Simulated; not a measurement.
# Nb2AlC: the cost of one run

Program: an electronic-structure code. Level of theory: DFT PBE, scalar-relativistic, plane waves, PAW. These are calculated values, not measurements.

1 further run of the same task is left out (it didn't finish).

### 1 Starting point

The structure is hexagonal, space group P6_3/mmc (No. 194). Conventional cell: a = 3.123 Å, b = 3.123 Å, c = 13.938 Å, α = 90.00°, β = 90.00°, γ = 120.00°. Al (site symmetry -6m2) is surrounded by 6 Nb at 2.87 Å and 6 Al at 3.12 Å. Nb (site symmetry 3m) has 3 C at 2.19 Å as nearest neighbours. C (site symmetry -3m) has 6 Nb at 2.19 Å as nearest neighbours.

Coordinates:

```cif
data_structure
_symmetry_space_group_name_H-M 'P 1'
_symmetry_Int_Tables_number 1
_cell_length_a 3.1226
_cell_length_b 3.1226
_cell_length_c 13.9381
_cell_angle_alpha 90.000
_cell_angle_beta 90.000
_cell_angle_gamma 120.000
_cell_volume 117.69
loop_
_atom_site_label
_atom_site_type_symbol
_atom_site_fract_x
_atom_site_fract_y
_atom_site_fract_z
_atom_site_occupancy
Al1 Al 0.33333 0.66667 0.75000 1
Al2 Al 0.66667 0.33333 0.25000 1
Nb1 Nb 0.33333 0.66667 0.08975 1
Nb2 Nb 0.66667 0.33333 0.58975 1
Nb3 Nb 0.66667 0.33333 0.91025 1
Nb4 Nb 0.33333 0.66667 0.41025 1
C1 C 0.00000 0.00000 0.00000 1
C2 C 0.00000 0.00000 0.50000 1
```

The start is a polymorph listed in a database, not an invented cell.

### 2 Probe: one point on a coarse mesh

Contents of input.yaml:

```yaml
crystal:
  lattice:
    - [3.12256957, 0.0, 0.0]
    - [-1.56128479, 2.70422457, 0.0]
    - [0.0, 0.0, 13.93806553]
  atoms:
    - { symbol: Al, position: [0.33333333, 0.66666667, 0.75] }
    - { symbol: Al, position: [0.66666667, 0.33333333, 0.25] }
    - { symbol: Nb, position: [0.33333333, 0.66666667, 0.0897486] }
    - { symbol: Nb, position: [0.66666667, 0.33333333, 0.5897486] }
    - { symbol: Nb, position: [0.66666667, 0.33333333, 0.9102514] }
    - { symbol: Nb, position: [0.33333333, 0.66666667, 0.4102514] }
    - { symbol: C, position: [0.0, 0.0, 0.0] }
    - { symbol: C, position: [0.0, 0.0, 0.5] }
basis:
  ecutwfc: 420
kpoints:
  mp_grid: { grid: [6, 6, 2] }
hamiltonian:
  xc: pbe
scf:
  occupations: { method: gaussian, width: 0.1 }
  lower_state_search: "off"
output:
  forces: true
  stress: true
  eigenvalues: true
```

Started as:

```sh
> dft run input.yaml --threads 1 --pin off --max-ram 2560MiB --backend cpu --events-out ev --progress --plain --runs-dir out
```

What time and memory should one allow on 1 thread of Intel Xeon 6975P-C (Granite Rapids), shared host?

About 1.8 s, with a peak of 0.44 GiB.
